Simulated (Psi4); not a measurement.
# BLYP/6-31G(d) (spherical functions) run of BSiH4O2F (SMILES OB(F)O[SiH3])

Aim: the energy change on altering one bond length of BSiH4O2F at BLYP/6-31G* (spherical functions), from 2 runs. 

The results are computed with Psi4 1.11.

6 further runs of the same task are left out: 3 that didn't finish, 3 set aside as unsound or not needed.

### Step 1. The molecule

The species is BSiH4O2F (9 atoms), meant as a singlet with charge 0. As SMILES, `OB(F)O[SiH3]`. Geometry: relaxed at PBE0-D4/def2-TZVP. This is one conformer, not always the lowest.

Bond lengths: O1–B2 1.359 Å, B2–F3 1.334 Å, B2–O4 1.348 Å, O4–Si5 1.655 Å, O1–H6 0.960 Å, Si5–H7 1.480 Å, Si5–H8 1.484 Å, Si5–H9 1.484 Å. Some angles: O1–B2–F3 120.0°, O1–B2–O4 121.1°, F3–B2–O4 118.9°, B2–O4–Si5 131.9°, B2–O1–H6 113.4°, O4–Si5–H7 106.4°, O4–Si5–H8 110.2°, O4–Si5–H9 110.2°, H7–Si5–H8 110.1°, H7–Si5–H9 110.1°.

### Step 2. Energy and forces at BLYP/6-31G(d) (spherical functions)

calc.py

```python
import psi4

psi4.set_memory(2200000000)
psi4.set_num_threads(1)
psi4.set_output_file('psi4.out', False)

geom = psi4.geometry("""
0 1
O     -1.614100     0.556700     0.394000
B     -0.395400     1.157100     0.352700
F     -0.277300     2.450800     0.657900
O      0.708900     0.466900     0.006200
Si     0.934200    -1.114900    -0.425000
H     -2.322500     1.149900     0.654100
H      2.381900    -1.273900    -0.690900
H      0.154500    -1.427600    -1.647800
H      0.518200    -2.011000     0.681800
units angstrom
symmetry c1
""")

options = {'basis': '6-31G*', 'puream': True, 'e_convergence': 1e-09, 'd_convergence': 1e-08, 'scf_type': 'pk', 'dft_radial_points': 99, 'dft_spherical_points': 590}
psi4.set_options(options)

result, w = psi4.gradient('blyp', molecule=geom, return_wfn=True)
psi4.oeprop(w, 'MULLIKEN_CHARGES', 'MAYER_INDICES', 'LOWDIN_CHARGES', title='BLYP')
print('gradient / Eh bohr^-1')
print(result.np.round(6))
print(f'energy = {w.energy():.10f} Eh')
```

Command:

```bash
python calc.py
```

psi4.out:

```text
[...]
  Running in c1 symmetry.
[...]
  Nuclear repulsion =  222.106225101530924
[...]
  Multiplicity = 1
[...]
  Nalpha       = 24
  Nbeta        = 24
[...]
    Number of basis functions: 82
[...]
   @RKS iter   1:  -566.76770478163246   -1.78139e-01   1.20823e-02 DIIS/ADIIS
[...]
   @RKS iter  12:  -567.14196365002374   -1.25056e-12   6.55049e-09 DIIS
[...]
  @RKS Final Energy:  -567.14196365002374
   => Energetics <=
    Nuclear Repulsion Energy =            222.1062251015309243
    One-Electron Energy =               -1225.7212316162194838
    Two-Electron Energy =                 490.7291726624682724
    DFT Exchange-Correlation Energy =     -54.2561297978035029
    Empirical Dispersion Energy =           0.0000000000000000
    VV10 Nonlocal Energy =                  0.0000000000000000
    Total Energy =                       -567.1419636500237402
[...]
 Multipole Moments:
 ------------------------------------------------------------------------------------
     Multipole            Electronic (a.u.)      Nuclear  (a.u.)        Total (a.u.)
 ------------------------------------------------------------------------------------
 L = 1.  Multiply by 2.5417464519 to convert [e a0] to [Debye]
 Dipole X            :         -1.7950335            1.2854045           -0.5096291
 Dipole Y            :          7.4722083           -7.5942871           -0.1220788
 Dipole Z            :          2.1523789           -2.1025089            0.0498700
 Magnitude           :                                                    0.5264143
[...]
  -Total Gradient:
     Atom            X                  Y                   Z
    ------   -----------------  -----------------  -----------------
       1        0.002260994375     0.019442995752     0.004506445383
       2        0.002499364098    -0.002638442993    -0.001037176077
       3       -0.001959299604    -0.016028505849    -0.003710020310
       4       -0.011847151544    -0.007825689726    -0.000102598360
       5       -0.000494888363     0.010457757675     0.002690155480
       6        0.011487899717    -0.010983938176    -0.004556193040
       7       -0.003944684862     0.001409568317     0.000967460315
       8        0.001494354684     0.002305471729     0.003854135256
       9        0.000479357372     0.003913891345    -0.002595207403
[...]
  Mulliken Charges: (a.u.)
   Center  Symbol    Alpha    Beta     Spin     Total
       1     O     4.26404  4.26404  0.00000 -0.52807
       2     B     2.24295  2.24295  0.00000  0.51409
       3     F     4.61607  4.61607  0.00000 -0.23215
       4     O     4.21823  4.21823  0.00000 -0.43646
       5    SI     6.76150  6.76150  0.00000  0.47700
       6     H     0.29906  0.29906  0.00000  0.40188
       7     H     0.53217  0.53217  0.00000 -0.06434
       8     H     0.53299  0.53299  0.00000 -0.06598
       9     H     0.53299  0.53299  0.00000 -0.06598
   Total alpha = 24.00000, Total beta = 24.00000, Total charge =  0.00000
[...]
```

On the terminal:

```text
gradient / Eh bohr^-1
[[ 0.002261  0.019443  0.004506]
 [ 0.002499 -0.002638 -0.001037]
 [-0.001959 -0.016029 -0.00371 ]
 [-0.011847 -0.007826 -0.000103]
 [-0.000495  0.010458  0.00269 ]
 [ 0.011488 -0.010984 -0.004556]
 [-0.003945  0.00141   0.000967]
 [ 0.001494  0.002305  0.003854]
 [ 0.000479  0.003914 -0.002595]]
energy = -567.1419636500 Eh
```

It took 20 s on 1 thread of AMD EPYC 7R43 (Zen 3), shared host; peak memory 1.3 GiB.

### Step 3. The distorted shape, same level

input.inp

```
memory 2200 MB

molecule {
  O
  B 1 1.359197
  F 2 1.334449 1 120.04275
  O 2 1.34756 3 118.87028 1 179.99096
  Si 4 1.654927 2 131.9216 3 179.99385
  H 1 0.95988 2 113.38885 3 -0.01857
  H 5 1.480479 4 106.41385 2 -179.93199
  H 5 2.2253 7 110.07505 4 119.35462
  H 5 1.483596 7 110.07877 4 -119.36319
  symmetry c1
}

set basis 6-31G*
set puream true
set e_convergence 1e-09
set d_convergence 1e-08
set scf_type pk
set dft_radial_points 99
set dft_spherical_points 590

e_tot, wfn = gradient("blyp", return_wfn=True)
oeprop(wfn, "MAYER_INDICES", "LOWDIN_CHARGES", "WIBERG_LOWDIN_INDICES")
```

Command:

```bash
psi4 -n 1 input.inp input.out
```

input.out, cut to the lines that bear on the results:

```text
[...]
  Running in c1 symmetry.
[...]
  Nuclear repulsion =  219.717750421445430
[...]
  Multiplicity = 1
[...]
  Nalpha       = 24
  Nbeta        = 24
[...]
    Number of basis functions: 82
[...]
   @RKS iter   1:  -566.69315581473541   -2.15786e-01   1.21600e-02 DIIS/ADIIS
[...]
   @RKS iter  13:  -567.07657364009083   -6.59384e-12   5.22141e-09 DIIS
[...]
  @RKS Final Energy:  -567.07657364009083
   => Energetics <=
    Nuclear Repulsion Energy =            219.7177504214454302
    One-Electron Energy =               -1220.3890735864217731
    Two-Electron Energy =                 487.7280715667441768
    DFT Exchange-Correlation Energy =     -54.1333220418587757
    Empirical Dispersion Energy =           0.0000000000000000
    VV10 Nonlocal Energy =                  0.0000000000000000
    Total Energy =                       -567.0765736400908281
[...]
 Multipole Moments:
 ------------------------------------------------------------------------------------
     Multipole            Electronic (a.u.)      Nuclear  (a.u.)        Total (a.u.)
 ------------------------------------------------------------------------------------
 L = 1.  Multiply by 2.5417464519 to convert [e a0] to [Debye]
 Dipole X            :          0.9791734           -0.5571903            0.4219832
 Dipole Y            :         -8.1280772            7.8255820           -0.3024952
 Dipole Z            :          2.2537866           -2.5051359           -0.2513493
 Magnitude           :                                                    0.5768445
[...]
  -Total Gradient:
     Atom            X                  Y                   Z
    ------   -----------------  -----------------  -----------------
       1       -0.000580988131    -0.017713316019     0.007676345353
       2        0.000820604322     0.010323767845     0.006918356089
       3       -0.000323504659     0.012267371271    -0.009059086872
       4        0.001510550779    -0.007495924591    -0.013975552899
       5        0.043086800784    -0.017631025607     0.031136330941
       6        0.000180661781     0.015583004639     0.005632778182
       7        0.002997654665    -0.003082116867    -0.002076542118
       8       -0.046627259755     0.009906784248    -0.030756746047
       9       -0.001092359119    -0.002175813790     0.004497861682
[...]
```

It took 21 s on 1 thread of AMD EPYC 7R43 (Zen 3), shared host; peak memory 1.2 GiB.

### Step 4. Outcome

At BLYP/6-31G* (spherical functions):

| quantity | value |
| --- | --- |
| first shape: total energy | -567.14196 Eh |
| first shape: dipole moment | 1.34 D |
| first shape: HOMO energy | -7.28 eV |
| first shape: LUMO energy | -0.15 eV |
| first shape: HOMO–LUMO gap | 7.13 eV |
| first shape: largest force on an atom | 1.033 eV/Å |
| distorted shape: total energy | -567.07657 Eh |
| distorted shape: dipole moment | 1.47 D |
| distorted shape: HOMO energy | -6.38 eV |
| distorted shape: LUMO energy | -1.65 eV |
| distorted shape: HOMO–LUMO gap | 4.73 eV |
| distorted shape: largest force on an atom | 2.917 eV/Å |
| energy change with the Si5–H8 bond stretched from 1.484 to 2.225 Å | 1.779 eV |

**Reading.** With the Si5–H8 bond stretched from 1.484 to 2.225 Å the energy rises by 1.78 eV (172 kJ/mol). The first shape isn't relaxed at this level, so the change isn't measured from a minimum. The largest force (first shape) is 1.03 eV/Å: the shape isn't a stationary point for this species at this level. Mulliken charges (first shape) run from -0.53 on O1 to +0.51 on B2; they depend strongly on the basis.
